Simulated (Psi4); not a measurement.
# FRb (SMILES [F][Rb]), run twice

Aim: the energy of FRb at PTPSS/def2-SVPD (density fitting, core potential, density fitting for correlation).

The calculation is run with Psi4 1.11.

## (1) The molecule

FRb has 2 atoms, charge 0, and is taken as a singlet. As SMILES, `[F][Rb]`. The shape comes from GFN2-xTB, which is rough for such elements, and wasn't checked as a minimum.

Bond lengths: F1–Rb2 2.198 Å.

## (2) The input as first written

The input, frb.json:

```json
{
  "schema_name": "qcschema_input",
  "schema_version": 1,
  "molecule": {
    "schema_name": "qcschema_molecule",
    "schema_version": 2,
    "symbols": ["F", "Rb"],
    "geometry": [0.15117809, 0.0, 4.15284323, 0.0, 0.0, 4.15284323],
    "molecular_charge": 0,
    "molecular_multiplicity": 1,
    "fix_com": true,
    "fix_orientation": true
  },
  "driver": "energy",
  "model": {
    "method": "ptpss",
    "basis": "def2-SVPD"
  },
  "keywords": {
    "scf_type": "df",
    "num_frozen_docc": 1
  }
}
```

Command:

```
$ psi4 --qcschema frb.json -n 1 --memory 1600MB
```

stdout:

```text
Psi4 1.11 release

   => Loading Basis Set <=

    Name: DEF2-SVPD
    Role: ORBITAL
    Keyword: BASIS

    !!!  WARNING: ECP capability is in beta. Please check occupations closely.  !!!

         ---------------------------------------------------------
                                   SCF
                              RKS Reference
                        1 Threads,   1525 MiB Core
         ---------------------------------------------------------

  ==> Geometry <==

    Molecular point group: cs
    Full point group: Cs

    Geometry (in Bohr), charge = 0, multiplicity = 1:

       Center              X                  Y                   Z               Mass
    ------------   -----------------  -----------------  -----------------  -----------------
         F            0.151178090000     0.000000000000     4.152843230000    18.998403162730
         RB           0.000000000000     0.000000000000     4.152843230000    84.911789737900

  Running in cs symmetry.

  Rotational constants: A =    169.67147  B =      0.03359  C =      0.03358 [cm^-1]
  Rotational constants: A = 5086622.69782  B =   1007.03941  C =   1006.84008 [MHz]
  Nuclear repulsion =  535.791925933182597

  Charge       = 0
  Multiplicity = 1
  Electrons    = 18
  Nalpha       = 9
  Nbeta        = 9

  ==> Algorithm <==

[... 136 lines left out ...]
                           Total Energy        Delta E     RMS |[F,P]|
[... 3 lines left out ...]
   @DF-RKS iter   2:  -863.67184892756518   -1.80472e+00   2.42519e-02 ADIIS/DIIS
[... 2 lines left out ...]
   @DF-RKS iter   5:  -863.90415535957857   -3.40138e-05   8.02875e-05 DIIS
[... 2 lines left out ...]
  Energy and wave function converged.
[... 33 lines left out ...]
    Nuclear Repulsion Energy =            535.7919259331825970
[... 2 lines left out ...]
    DFT Exchange-Correlation Energy =      -6.6698650669141477
[... 2 lines left out ...]
    Total Energy =                       -863.9041577817629332
[... 16 lines left out ...]
 Dipole Z            :        -74.7511781           74.7511781            0.0000000
[... 29 lines left out ...]
	 --------------------------------------------------------
	                 NBF =    50, NAUX =   145
	 --------------------------------------------------------
	   CLASS    FOCC     OCC    AOCC    AVIR     VIR    FVIR
	   PAIRS       1       9       8      41      41       0
	 --------------------------------------------------------

	-----------------------------------------------------------
	 ==================> DF-MP2 Energies <====================
	-----------------------------------------------------------
	 Reference Energy          =    -863.9041577817629332 [Eh]
	 Singles Energy            =      -0.0000000000000000 [Eh]
	 Same-Spin Energy          =      -0.0369440741603676 [Eh]
	 Opposite-Spin Energy      =      -0.1090097010508448 [Eh]
	 Correlation Energy        =      -0.1459537752112124 [Eh]
	 Total Energy              =    -864.0501115569741160 [Eh]
	-----------------------------------------------------------
	 ================> DF-SCS-MP2 Energies <==================
	-----------------------------------------------------------
	 SCS Same-Spin Scale       =       0.0000000000000000 [-]
	 SCS Opposite-Spin Scale   =       0.3750000000000000 [-]
	 SCS Same-Spin Energy      =      -0.0000000000000000 [Eh]
	 SCS Opposite-Spin Energy  =      -0.0408786378940668 [Eh]
	 SCS Correlation Energy    =      -0.1431263326478029 [Eh]
	 SCS Total Energy          =    -864.0472841144107861 [Eh]
	-----------------------------------------------------------

    PTPSS Energy Summary
    --------------------
    DFT Reference Energy                  =  -863.9041577817629332
    Scaled MP2 Correlation                =    -0.0408786378940668
    @Final double-hybrid DFT total energy =  -863.9450364196569581

	total time  =          0 seconds =       0.00 minutes

    Psi4 run time: 0:00:02.58
```

The result, in JSON:

```text
{
 "driver": "energy",
 "model": {
  "method": "ptpss",
  "basis": "def2-SVPD"
 },
 "success": true,
 "return_result": -863.945036419657,
 "properties": {
  "calcinfo_nbasis": 50,
  "calcinfo_nmo": 50,
  "calcinfo_nalpha": 9,
  "calcinfo_nbeta": 9,
  "calcinfo_natom": 2,
  "nuclear_repulsion_energy": 535.7919259331826,
  "return_energy": -863.945036419657,
  "scf_one_electron_energy": -1474.517487732877,
  "scf_two_electron_energy": 81.49126908484561,
  "scf_xc_energy": -6.669865066914148,
  "scf_dipole_moment": [-2.6271216692265575, 0.0, 7.221956366265658e-11],
  "scf_total_energy": -863.9041577817629,
  "scf_iterations": 7
 }
}
```

Wall time 3.6 s (1 thread of AMD EPYC 7R43 (Zen 3), shared host); peak memory 0.34 GiB.

## (3) What went wrong

It ran to the end. The result can't be trusted all the same.

The fault: two atoms lie on top of or far too near each other. In place of `"geometry": [0.15117809, 0.0, 4.15284323, 0.0, 0.0, 4.15284323],`, `psi4 --qcschema frb.json -n 1 --memory 1600MB` the sound input has `"geometry": [0.0, 0.0, 0.0, 0.0, 0.0, 4.15284323],`, `psi4 --qcschema input.json -n 1 --memory 1600MB`. As the program read them, the closest atoms are 0.08 Å apart, against 2.20 Å in the sound input.

## (4) Try two

The input, input.json:

```json
{
  "schema_name": "qcschema_input",
  "schema_version": 1,
  "molecule": {
    "schema_name": "qcschema_molecule",
    "schema_version": 2,
    "symbols": ["F", "Rb"],
    "geometry": [0.0, 0.0, 0.0, 0.0, 0.0, 4.15284323],
    "molecular_charge": 0,
    "molecular_multiplicity": 1,
    "fix_com": true,
    "fix_orientation": true
  },
  "driver": "energy",
  "model": {
    "method": "ptpss",
    "basis": "def2-SVPD"
  },
  "keywords": {
    "scf_type": "df",
    "num_frozen_docc": 1
  }
}
```

Command:

```
$ psi4 --qcschema input.json -n 1 --memory 1600MB
```

stdout (excerpt; [...] marks lines left out):

```text
[...]
    !!!  WARNING: ECP capability is in beta. Please check occupations closely.  !!!
[...]
  Running in c2v symmetry.
[...]
  Nuclear repulsion =   19.504709307314737
[...]
  Multiplicity = 1
[...]
  Nalpha       = 9
  Nbeta        = 9
[...]
   @DF-RKS iter   3:  -123.65269968689775   -4.18946e-01   1.44940e-03 DIIS/ADIIS
[...]
   @DF-RKS iter   6:  -123.65352173279105   -1.88224e-06   7.39025e-06 DIIS
[...]
```

The result, in JSON:

```text
{
 "driver": "energy",
 "model": {
  "method": "ptpss",
  "basis": "def2-SVPD"
 },
 "success": true,
 "return_result": -123.74224447690011,
 "properties": {
  "calcinfo_nbasis": 50,
  "calcinfo_nmo": 50,
  "calcinfo_nalpha": 9,
  "calcinfo_nbeta": 9,
  "calcinfo_natom": 2,
  "nuclear_repulsion_energy": 19.504709307314737,
  "return_energy": -123.74224447690011,
  "scf_one_electron_energy": -220.33114773335384,
  "scf_two_electron_energy": 84.43054355160452,
  "scf_xc_energy": -7.257626931795392,
  "scf_dipole_moment": [0.0, 0.0, 3.3271639988509847],
  "scf_total_energy": -123.65352180622999,
  "scf_iterations": 8
 }
}
```

It took 3.9 s on 1 thread of AMD EPYC 7R43 (Zen 3), shared host; peak memory 0.34 GiB.

## (5) Outcome

At PTPSS/def2-SVPD (density fitting, core potential, density fitting for correlation):

```
                           quantity          value
                       total energy  -123.74224 Eh
  HOMO energy (SCF part's orbitals)       -8.00 eV
  LUMO energy (SCF part's orbitals)       -0.50 eV
HOMO–LUMO gap (SCF part's orbitals)        7.51 eV
```

**Reading.** The first attempt's energy was -20141.944 eV off this one.
